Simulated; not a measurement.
# AlClH₄O₂: a reaction over two bond lengths

How does the energy of the system AlClH₂O₂ + H₂ change over two coordinates at once? A grid of runs gives the map.

Program: an electronic-structure code. Level of theory: RKS PBE0-D4/def2-SVP. These are calculated values, not measurements.

### Step 1. Reference run: AlClH4O2, relaxed

The input, input.yaml:

```yaml
crystal:
  periodic: [false, false, false]
  atoms:
    - { symbol: Al, position_ang: [-0.196134, 0.164027, 0.086379] }
    - { symbol: Cl, position_ang: [0.445785, -2.290854, -0.479343] }
    - { symbol: O, position_ang: [-0.753166, 1.050359, -1.258605] }
    - { symbol: O, position_ang: [-0.592682, 0.434565, 1.718379] }
    - { symbol: H, position_ang: [1.442719, -0.904502, -0.055122] }
    - { symbol: H, position_ang: [1.795992, -0.018674, 0.17377] }
    - { symbol: H, position_ang: [-0.718184, 0.705069, -2.164778] }
    - { symbol: H, position_ang: [-1.424429, 0.85991, 1.97942] }
basis:
  gaussian: { orbitals: def2-SVP }
hamiltonian:
  xc: pbe0
  dispersion: d4
output:
  forces: true
relax:
  f_tol: 0.02
  max_steps: 120
  constraints:
    - { distance: [0, 5] }
    - { distance: [1, 4] }
    - { distance: [0, 1] }
    - { distance: [4, 5] }
  escape_saddle: false
```

Command:

```
$ dft run input.yaml --threads 1 --pin off --max-ram 2560MiB --backend cpu --events-out ev --progress --plain --runs-dir out
```

What it wrote, cut to the lines that bear on the results:

```text
Warning: RAYON_NUM_THREADS=1 ignored (pool sized by the plan → 1); use --threads N
[...]
Functional definition: PBE0
[...]
836 factors; integrals over basis functions are off by at most 3.0e-4 eV
[...]
mean field -23260.56330067 eV, -854.8099347235 hartree, gradient 9.8e-6 eV, S^2 0.000000; 0 other end points of the search recorded, 0 dependent functions left out
[...]
reference -23260.56332869 eV, -854.8099357534 hartree; 25, 25 occupied and 59, 59 virtual orbitals, 836 factors
relax step   1: F+E_penalty+E_count = -23260.68989231 eV  Δ(F+E_penalty+E_count) = +0.000e0 eV  max|allowed force component| = 4.986e-1 eV/Å  Δτ_max = 0.0000 Å  (24 SCF iters, accepted)
[...]
relax step   4: F+E_penalty+E_count = -23260.70721586 eV  Δ(F+E_penalty+E_count) = -2.636e-3 eV  max|allowed force component| = 1.179e-1 eV/Å  Δτ_max = 0.0383 Å  (26 SCF iters, accepted)
[...]
relax step   5: F+E_penalty+E_count = -23260.70825215 eV  Δ(F+E_penalty+E_count) = -1.036e-3 eV  max|allowed force component| = 1.417e-2 eV/Å  Δτ_max = 0.0125 Å  (26 SCF iters, accepted)
  distance Al 0 - H 5 held at 2.002394 Å   reaction = +7.2992e-1 eV/Å
  distance Cl 1 - H 4 held at 1.759492 Å   reaction = -5.9307e-1 eV/Å
  distance Al 0 - Cl 1 held at 2.599720 Å   reaction = +1.9668e0 eV/Å
  distance H 4 - H 5 held at 0.980757 Å   reaction = +9.8771e-1 eV/Å
836 factors; integrals over basis functions are off by at most 2.8e-4 eV
mean field -23260.58090126 eV, -854.8105815332 hartree, gradient 1.4e-5 eV, S^2 0.000000; 1 other end points of the search recorded, 0 dependent functions left out
[...]
reference -23260.58092939 eV, -854.8105825669 hartree; 25, 25 occupied and 59, 59 virtual orbitals, 836 factors
Total energy: -23260.70828028 eV, -854.8152626259 hartree
Atom 0 at    -0.203313     0.164132     0.089033 Å, force     1.218820    -1.924084    -0.406160 eV/Å
Atom 1 at     0.444530    -2.289431    -0.475652 Å, force    -0.819068     1.379037     0.293283 eV/Å
Atom 2 at    -0.733938     1.019112    -1.261540 Å, force    -0.010018     0.009592     0.003802 eV/Å
Atom 3 at    -0.612967     0.427962     1.698271 Å, force     0.004016    -0.000873    -0.014173 eV/Å
Atom 4 at     1.433246    -0.895171    -0.058169 Å, force     0.688231     1.363451     0.364754 eV/Å
Atom 5 at     1.789898    -0.010140     0.168554 Å, force    -1.083857    -0.829928    -0.254321 eV/Å
Atom 6 at    -0.711203     0.719380    -2.171696 Å, force     0.006774    -0.000198     0.002700 eV/Å
Atom 7 at    -1.406353     0.864056     2.011300 Å, force    -0.004899     0.003002     0.010115 eV/Å
Dipole moment:    -0.195187     0.474468    -0.105576 e Å
```

Wall time 9.9 s (1 thread of Intel Xeon 6975P-C (Granite Rapids), shared host); peak memory 0.18 GiB.

Along the way:

```
step  energy from step 1 (eV)  largest force component (eV/Å)
   1                   0.0000                          0.4986
   2                  -0.0114                          0.2649
   3                  -0.0147                          0.0889
   4                  -0.0173                          0.1179
   5                  -0.0184                          0.0142
```

Distances of close pairs at the start and the end, largest changes first:

| bond | before (Å) | after (Å) | change (Å) |
| --- | --- | --- | --- |
| Al1–O3 | 1.704 | 1.684 | -0.020 |
| Al1–O4 | 1.701 | 1.681 | -0.020 |
| O4–H8 | 0.970 | 0.958 | -0.012 |
| O3–H7 | 0.970 | 0.959 | -0.012 |
| Al1–H5 | 1.962 | 1.955 | -0.007 |
| Al1–Cl2 | 2.600 | 2.600 | +0.000 |

### Step 2. Plan of the scan

The axes are (1) distance Al1–H6 (bond that forms): 13 values from 1.368 to 3.168 Å; (2) distance Al1–Cl2 (bond that breaks): 13 values from 2.007 to 3.207 Å.

Relaxed at each point: all other coordinates. Energies count from a guessed transition structure relaxed with its forming and breaking bonds held. Points are written as (first, second).

Of the runs on the grid, 3 are shown in the steps below; the others differ only in the two coordinates.

### Step 3. The run at (1.368 Å, 2.007 Å)

The input, input.yaml:

```yaml
crystal:
  periodic: [false, false, false]
  atoms:
    - { symbol: Al, position_ang: [0.715029, 0.097902, -0.395389] }
    - { symbol: Cl, position_ang: [1.100836, -1.819791, -0.844449] }
    - { symbol: O, position_ang: [-0.8802, 0.649577, -0.846731] }
    - { symbol: O, position_ang: [-0.181036, -0.14091, 1.366997] }
    - { symbol: H, position_ang: [-0.306726, -1.067561, 1.627652] }
    - { symbol: H, position_ang: [1.757926, 0.977753, -0.297142] }
    - { symbol: H, position_ang: [-1.164516, 1.124996, -1.626437] }
    - { symbol: H, position_ang: [-1.041408, 0.177933, 1.015602] }
basis:
  gaussian: { orbitals: def2-SVP }
hamiltonian:
  xc: pbe0
  dispersion: d4
output:
  forces: true
relax:
  f_tol: 0.02
  max_steps: 50
  escape_saddle: false
  constraints: [{ distance: [0, 5] }, { distance: [0, 1] }]
scf:
  lower_state_search: "off"
```

Command:

```
$ dft run input.yaml --threads 1 --pin off --max-ram 2560MiB --backend cpu --events-out ev --progress --plain --runs-dir out
```

What it wrote:

```text
Warning: RAYON_NUM_THREADS=1 ignored (pool sized by the plan → 1); use --threads N
The last accepted step is kept in <dir> (removed where the run ends without a failure and the disk answers)
Engine: dft, x86_64-unknown-linux-gnu
[... 1 set-up line as earlier in the session ...]
  parameter a = 0.25
  parameter kappa = 0.804
  parameter beta = 0.06672455060314922
  exchange = (1 - a)*pbe_x(kappa = kappa, mu = beta*pi^2/3) + a*exact_x
  correlation = pbe_c(beta = beta)
these checks for a lower state are left out or cut short: stability, starts, cluster_reference, orbital_swaps, neighbouring_geometries, increment
834 factors; integrals over basis functions are off by at most 3.9e-4 eV
mean field evaluation 1: about -23255.1937 eV, gradient 6.1e1 eV
mean field evaluation 2: about -23246.2085 eV, gradient 9.2e1 eV
mean field evaluation 4: about -23261.5819 eV, gradient 4.2e0 eV
mean field evaluation 8: about -23261.6100 eV, gradient 3.0e-2 eV
mean field -23261.60996374 eV, -854.8483988819 hartree, gradient 6.2e-6 eV, S^2 0.000000; 0 other end points of the search recorded, 0 dependent functions left out
the calculation of the forces begins
reference -23261.60999077 eV, -854.8483998752 hartree; 25, 25 occupied and 59, 59 virtual orbitals, 834 factors
relax step   1: F+E_penalty+E_count = -23261.73701138 eV  Δ(F+E_penalty+E_count) = +0.000e0 eV  max|allowed force component| = 1.933e-1 eV/Å  Δτ_max = 0.0000 Å  (13 SCF iters, accepted)
  distance Al 0 - H 5 held at 1.368000 Å   reaction = -4.5806e0 eV/Å
  distance Al 0 - Cl 1 held at 2.007000 Å   reaction = -2.6177e0 eV/Å
these checks for a lower state are left out or cut short: stability, starts, cluster_reference, orbital_swaps, neighbouring_geometries, increment
834 factors; integrals over basis functions are off by at most 3.9e-4 eV
mean field evaluation 16: about -23261.6062 eV, gradient 1.9e0 eV
mean field -23261.61324733 eV, -854.8485195516 hartree, gradient 1.2e-6 eV, S^2 0.000000; 0 other end points of the search recorded, 0 dependent functions left out
the calculation of the forces begins
reference -23261.61327434 eV, -854.8485205444 hartree; 25, 25 occupied and 59, 59 virtual orbitals, 834 factors
relax step   2: F+E_penalty+E_count = -23261.73995295 eV  Δ(F+E_penalty+E_count) = -2.942e-3 eV  max|allowed force component| = 6.139e-2 eV/Å  Δτ_max = 0.0262 Å  (18 SCF iters, accepted)
  distance Al 0 - H 5 held at 1.368000 Å   reaction = -4.5121e0 eV/Å
  distance Al 0 - Cl 1 held at 2.007000 Å   reaction = -2.6307e0 eV/Å
these checks for a lower state are left out or cut short: stability, starts, cluster_reference, orbital_swaps, neighbouring_geometries, increment
834 factors; integrals over basis functions are off by at most 3.9e-4 eV
mean field -23261.61377153 eV, -854.8485388156 hartree, gradient 1.1e-6 eV, S^2 0.000000; 0 other end points of the search recorded, 0 dependent functions left out
the calculation of the forces begins
reference -23261.61379854 eV, -854.8485398083 hartree; 25, 25 occupied and 59, 59 virtual orbitals, 834 factors
relax step   3: F+E_penalty+E_count = -23261.74052475 eV  Δ(F+E_penalty+E_count) = -5.718e-4 eV  max|allowed force component| = 2.837e-2 eV/Å  Δτ_max = 0.0131 Å  (18 SCF iters, accepted)
  distance Al 0 - H 5 held at 1.368000 Å   reaction = -4.5221e0 eV/Å
  distance Al 0 - Cl 1 held at 2.007000 Å   reaction = -2.6290e0 eV/Å
these checks for a lower state are left out or cut short: stability, starts, cluster_reference, orbital_swaps, neighbouring_geometries, increment
834 factors; integrals over basis functions are off by at most 3.9e-4 eV
mean field evaluation 32: about -23261.6140 eV, gradient 2.4e-2 eV
mean field -23261.61396461 eV, -854.8485459111 hartree, gradient 1.1e-6 eV, S^2 0.000000; 0 other end points of the search recorded, 0 dependent functions left out
the calculation of the forces begins
reference -23261.61399163 eV, -854.8485469040 hartree; 25, 25 occupied and 59, 59 virtual orbitals, 834 factors
relax step   4: F+E_penalty+E_count = -23261.74071798 eV  Δ(F+E_penalty+E_count) = -1.932e-4 eV  max|allowed force component| = 2.273e-2 eV/Å  Δτ_max = 0.0089 Å  (18 SCF iters, accepted)
  distance Al 0 - H 5 held at 1.368000 Å   reaction = -4.5232e0 eV/Å
  distance Al 0 - Cl 1 held at 2.007000 Å   reaction = -2.6284e0 eV/Å
these checks for a lower state are left out or cut short: stability, starts, cluster_reference, orbital_swaps, neighbouring_geometries, increment
834 factors; integrals over basis functions are off by at most 3.9e-4 eV
mean field -23261.61409132 eV, -854.8485505675 hartree, gradient 1.2e-6 eV, S^2 0.000000; 0 other end points of the search recorded, 0 dependent functions left out
the calculation of the forces begins
reference -23261.61411834 eV, -854.8485515605 hartree; 25, 25 occupied and 59, 59 virtual orbitals, 834 factors
relax step   5: F+E_penalty+E_count = -23261.74083616 eV  Δ(F+E_penalty+E_count) = -1.182e-4 eV  max|allowed force component| = 1.138e-2 eV/Å  Δτ_max = 0.0063 Å  (14 SCF iters, accepted)
  distance Al 0 - H 5 held at 1.368000 Å   reaction = -4.5232e0 eV/Å
  distance Al 0 - Cl 1 held at 2.007000 Å   reaction = -2.6293e0 eV/Å
Total energy: -23261.74086318 eV, -854.8532093477 hartree
Atom 0 at     0.707504     0.087886    -0.394387 Å, force    -3.967565    -0.414374     0.263238 eV/Å
Atom 1 at     1.114452    -1.824468    -0.847535 Å, force     0.531823    -2.507483    -0.596672 eV/Å
Atom 2 at    -0.884941     0.659525    -0.839955 Å, force    -0.010956     0.005733    -0.000380 eV/Å
Atom 3 at    -0.181137    -0.136502     1.376938 Å, force     0.009037     0.007405     0.011384 eV/Å
Atom 4 at    -0.304882    -1.064196     1.620964 Å, force    -0.004059    -0.001475    -0.002585 eV/Å
Atom 5 at     1.748121     0.970006    -0.292376 Å, force     3.443750     2.918626     0.335809 eV/Å
Atom 6 at    -1.166353     1.124989    -1.626602 Å, force     0.000558    -0.002024    -0.001418 eV/Å
Atom 7 at    -1.032858     0.182659     1.003055 Å, force    -0.002587    -0.006408    -0.009375 eV/Å
Dipole moment:    -0.479495     0.066242     0.302628 e Å
Checks for a lower state left out: stability, starts, cluster_reference, orbital_swaps, neighbouring_geometries, increment
```

Run time: 7 s. Hardware: 1 thread of Intel Xeon 6975P-C (Granite Rapids), shared host; peak memory 0.16 GiB.

The steps of the relaxation:

```
step  energy from step 1 (eV)  largest force component (eV/Å)
   1                   0.0000                          0.1933
   2                  -0.0029                          0.0614
   3                  -0.0035                          0.0284
   4                  -0.0037                          0.0227
   5                  -0.0038                          0.0114
```

Distances of close pairs at the start and the end, largest changes first:

```csv
bond,before (Å),after (Å),change (Å)
O4–H5,0.971,0.967,-0.004
Al1–O4,1.991,1.994,+0.003
Al1–O3,1.747,1.750,+0.002
O4–H8,0.983,0.983,+0.001
O3–H7,0.956,0.956,-0.000
Al1–Cl2,2.007,2.007,+0.000
Al1–H6,1.368,1.368,+0.000
```

On the map this point reads −23.8 kcal/mol.

### Step 4. Point (1.971 Å, 2.730 Å)

The input, input.yaml:

```yaml
crystal:
  periodic: [false, false, false]
  atoms:
    - { symbol: Al, position_ang: [-0.280566, 0.04116, 0.034443] }
    - { symbol: Cl, position_ang: [0.12664, -2.582899, -0.599118] }
    - { symbol: O, position_ang: [-0.629726, 1.003556, -1.306137] }
    - { symbol: O, position_ang: [-0.506175, 0.394838, 1.663782] }
    - { symbol: H, position_ang: [1.612888, -0.552711, 0.073148] }
    - { symbol: H, position_ang: [1.666123, 0.194049, 0.302531] }
    - { symbol: H, position_ang: [-0.712221, 0.678168, -2.204841] }
    - { symbol: H, position_ang: [-1.277062, 0.823738, 2.036293] }
basis:
  gaussian: { orbitals: def2-SVP }
hamiltonian:
  xc: pbe0
  dispersion: d4
output:
  forces: true
relax:
  f_tol: 0.02
  max_steps: 50
  escape_saddle: false
  constraints: [{ distance: [0, 5] }, { distance: [0, 1] }]
scf:
  lower_state_search: "off"
```

Command:

```
$ dft run input.yaml --threads 1 --pin off --max-ram 2560MiB --backend cpu --events-out ev --progress --plain --runs-dir out
```

What it wrote:

```text
Warning: RAYON_NUM_THREADS=1 ignored (pool sized by the plan → 1); use --threads N
[... 8 set-up lines as earlier in the session ...]
these checks for a lower state are left out or cut short: stability, starts, cluster_reference, orbital_swaps, neighbouring_geometries, increment
830 factors; integrals over basis functions are off by at most 3.4e-4 eV
mean field evaluation 1: about -23251.7058 eV, gradient 7.0e1 eV
mean field evaluation 2: about -23235.2133 eV, gradient 1.2e2 eV
mean field evaluation 4: about -23260.5676 eV, gradient 4.2e0 eV
mean field evaluation 8: about -23260.6162 eV, gradient 9.4e-2 eV
mean field -23260.61625107 eV, -854.8118806148 hartree, gradient 7.9e-6 eV, S^2 0.000000; 0 other end points of the search recorded, 0 dependent functions left out
the calculation of the forces begins
reference -23260.61627905 eV, -854.8118816430 hartree; 25, 25 occupied and 59, 59 virtual orbitals, 830 factors
relax step   1: F+E_penalty+E_count = -23260.73083471 eV  Δ(F+E_penalty+E_count) = +0.000e0 eV  max|allowed force component| = 1.130e-1 eV/Å  Δτ_max = 0.0000 Å  (13 SCF iters, accepted)
  distance Al 0 - H 5 held at 1.971001 Å   reaction = -1.7533e-1 eV/Å
  distance Al 0 - Cl 1 held at 2.730000 Å   reaction = +2.9671e0 eV/Å
these checks for a lower state are left out or cut short: stability, starts, cluster_reference, orbital_swaps, neighbouring_geometries, increment
830 factors; integrals over basis functions are off by at most 3.4e-4 eV
mean field evaluation 16: about -23260.6150 eV, gradient 1.1e0 eV
mean field -23260.61914127 eV, -854.8119868276 hartree, gradient 2.2e-6 eV, S^2 0.000000; 0 other end points of the search recorded, 0 dependent functions left out
the calculation of the forces begins
reference -23260.61916922 eV, -854.8119878548 hartree; 25, 25 occupied and 59, 59 virtual orbitals, 830 factors
relax step   2: F+E_penalty+E_count = -23260.73376065 eV  Δ(F+E_penalty+E_count) = -2.926e-3 eV  max|allowed force component| = 5.634e-2 eV/Å  Δτ_max = 0.0359 Å  (20 SCF iters, accepted)
  distance Al 0 - H 5 held at 1.971001 Å   reaction = -1.2856e-1 eV/Å
  distance Al 0 - Cl 1 held at 2.730000 Å   reaction = +2.9284e0 eV/Å
these checks for a lower state are left out or cut short: stability, starts, cluster_reference, orbital_swaps, neighbouring_geometries, increment
830 factors; integrals over basis functions are off by at most 3.4e-4 eV
mean field -23260.62101667 eV, -854.8120557475 hartree, gradient 2.3e-6 eV, S^2 0.000000; 0 other end points of the search recorded, 0 dependent functions left out
the calculation of the forces begins
reference -23260.62104461 eV, -854.8120567741 hartree; 25, 25 occupied and 59, 59 virtual orbitals, 830 factors
relax step   3: F+E_penalty+E_count = -23260.73569861 eV  Δ(F+E_penalty+E_count) = -1.938e-3 eV  max|allowed force component| = 4.863e-2 eV/Å  Δτ_max = 0.0245 Å  (19 SCF iters, accepted)
  distance Al 0 - H 5 held at 1.971001 Å   reaction = -1.2755e-1 eV/Å
  distance Al 0 - Cl 1 held at 2.730000 Å   reaction = +2.8960e0 eV/Å
these checks for a lower state are left out or cut short: stability, starts, cluster_reference, orbital_swaps, neighbouring_geometries, increment
830 factors; integrals over basis functions are off by at most 3.5e-4 eV
mean field evaluation 32: about -23260.6218 eV, gradient 3.2e-2 eV
mean field -23260.62182296 eV, -854.8120853779 hartree, gradient 2.3e-6 eV, S^2 0.000000; 0 other end points of the search recorded, 0 dependent functions left out
the calculation of the forces begins
reference -23260.62185089 eV, -854.8120864044 hartree; 25, 25 occupied and 59, 59 virtual orbitals, 830 factors
relax step   4: F+E_penalty+E_count = -23260.73654704 eV  Δ(F+E_penalty+E_count) = -8.484e-4 eV  max|allowed force component| = 4.367e-2 eV/Å  Δτ_max = 0.0208 Å  (19 SCF iters, accepted)
  distance Al 0 - H 5 held at 1.971001 Å   reaction = -1.2010e-1 eV/Å
  distance Al 0 - Cl 1 held at 2.730000 Å   reaction = +2.8709e0 eV/Å
these checks for a lower state are left out or cut short: stability, starts, cluster_reference, orbital_swaps, neighbouring_geometries, increment
830 factors; integrals over basis functions are off by at most 3.5e-4 eV
mean field -23260.62160884 eV, -854.8120775091 hartree, gradient 2.3e-6 eV, S^2 0.000000; 0 other end points of the search recorded, 0 dependent functions left out
the calculation of the forces begins
reference -23260.62163680 eV, -854.8120785366 hartree; 25, 25 occupied and 59, 59 virtual orbitals, 830 factors
relax step   5: F+E_penalty+E_count = -23260.73639968 eV  Δ(F+E_penalty+E_count) = +1.474e-4 eV  max|allowed force component| = 1.164e-1 eV/Å  Δτ_max = 0.0180 Å  (19 SCF iters, rejected (line search))
  distance Al 0 - H 5 held at 1.971001 Å   reaction = -1.2278e-1 eV/Å
  distance Al 0 - Cl 1 held at 2.730000 Å   reaction = +2.8857e0 eV/Å
these checks for a lower state are left out or cut short: stability, starts, cluster_reference, orbital_swaps, neighbouring_geometries, increment
830 factors; integrals over basis functions are off by at most 3.5e-4 eV
mean field -23260.62205641 eV, -854.8120939571 hartree, gradient 2.3e-6 eV, S^2 0.000000; 0 other end points of the search recorded, 0 dependent functions left out
the calculation of the forces begins
reference -23260.62208435 eV, -854.8120949840 hartree; 25, 25 occupied and 59, 59 virtual orbitals, 830 factors
relax step   6: F+E_penalty+E_count = -23260.73680521 eV  Δ(F+E_penalty+E_count) = -2.582e-4 eV  max|allowed force component| = 1.750e-2 eV/Å  Δτ_max = 0.0088 Å  (20 SCF iters, accepted)
  distance Al 0 - H 5 held at 1.971001 Å   reaction = -1.1921e-1 eV/Å
  distance Al 0 - Cl 1 held at 2.730000 Å   reaction = +2.8772e0 eV/Å
Total energy: -23260.73683315 eV, -854.8163119246 hartree
Atom 0 at    -0.277949     0.049979     0.040191 Å, force     0.381967    -2.762616    -0.686379 eV/Å
Atom 1 at     0.196074    -2.560463    -0.603078 Å, force    -0.499744     2.746783     0.679993 eV/Å
Atom 2 at    -0.644007     1.006474    -1.296174 Å, force    -0.000830     0.017354     0.009853 eV/Å
Atom 3 at    -0.513447     0.430114     1.660418 Å, force    -0.004452     0.002442    -0.017502 eV/Å
Atom 4 at     1.570511    -0.598072     0.062500 Å, force     0.001329     0.003423     0.001734 eV/Å
Atom 5 at     1.674693     0.150829     0.288914 Å, force     0.119586     0.003649     0.012734 eV/Å
Atom 6 at    -0.714296     0.685429    -2.197380 Å, force     0.001494    -0.008710    -0.014301 eV/Å
Atom 7 at    -1.291677     0.835609     2.044709 Å, force     0.000650    -0.002326     0.013869 eV/Å
Dipole moment:    -0.094253     0.792238     0.051817 e Å
Checks for a lower state left out: stability, starts, cluster_reference, orbital_swaps, neighbouring_geometries, increment
```

It took 7.9 s on 1 thread of Intel Xeon 6975P-C (Granite Rapids), shared host; peak memory 0.16 GiB.

Step by step:

```
step  energy from step 1 (eV)  largest force component (eV/Å)
   1                   0.0000                          0.1130
   2                  -0.0029                          0.0563
   3                  -0.0049                          0.0486
   4                  -0.0057                          0.0437
   5                  -0.0056                          0.1164
   6                  -0.0060                          0.0175
```

Distances of close pairs at the start and the end, largest changes first:

```
  bond  before (Å)  after (Å)  change (Å)
Al1–H5       1.985      1.959      -0.026
 H5–H6       0.783      0.789      +0.006
Al1–O3       1.687      1.684      -0.003
Al1–O4       1.682      1.681      -0.002
 O4–H8       0.958      0.958      +0.000
 O3–H7       0.959      0.959      -0.000
Al1–H6       1.971      1.971      +0.000
```

That is −0.7 kcal/mol from the zero.

[end of part 1 of 2]
